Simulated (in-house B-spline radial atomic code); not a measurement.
**Rg⁷⁺: ionisation energy by several methods**

An exercise on one series of results from a longer session: the logs are not shown, and one member is left open.

Method: scalar-relativistic (X2C), several functionals, spin-polarised, exact exchange averaged over the configuration; spherical all-electron atom at the radial basis limit. Code: in-house B-spline radial atomic code version 1.

### The atom as given

```
element       : roentgenium (Z = 111)
charge        : +7
electrons     : 104
configuration : [Rn] 5f14 6d4
nucleus       : Fermi, rms radius 6.052 fm
```

The outer shells:

[Rn] 5f14 6d4
```
[Rn] core
5f [↑↓][↑↓][↑↓][↑↓][↑↓][↑↓][↑↓]
6d [↑ ][↑ ][↑ ][↑ ][  ]
```

Where spins are not typed, each open shell is filled with up spins first.

The configuration is taken from the isoelectronic series, and need not be the lowest at this charge.

The first run:

Settings of the run:

```ini
Z = 111
electrons = 104.0
configuration = [Rn] 5f14 6d4
hamiltonian = x2c
method = hse06
spin_polarised = True
nucleus = fermi
rms_radius = 6.0522139476378785
mass_number = 282
atomic_mass = 282.169343
speed_of_light = 137.035999084
exact_exchange = averaged over the configuration
```

Launch:

```bash
$ python run_scf.py task.json out
```

The settings of every run stand in task.json; they run in order.

Among the steps run: HSE06; M06-2X; PBE0; B97-1; ωB97X.

One table of the session follows, with a row left open; its other results are not shown here.

```
method  ΔSCF (eV)
M06-2X     100.55
  PBE0     100.66
 B97-1     100.43
 HSE06     100.59
 ωB97X          ?
```

**Question.** Estimate the row for ωB97X.

As computed: ΔSCF (eV): 100.13. In the column «ΔSCF (eV)» it is the lowest.

Limits of these values: Relativistic terms that a run leaves out are large in so heavy an atom.

Time and hardware: 5 timed runs behind this took 1.2 to 6.3 s of wall time each (median 3.8 s), on one thread (processor not recorded).
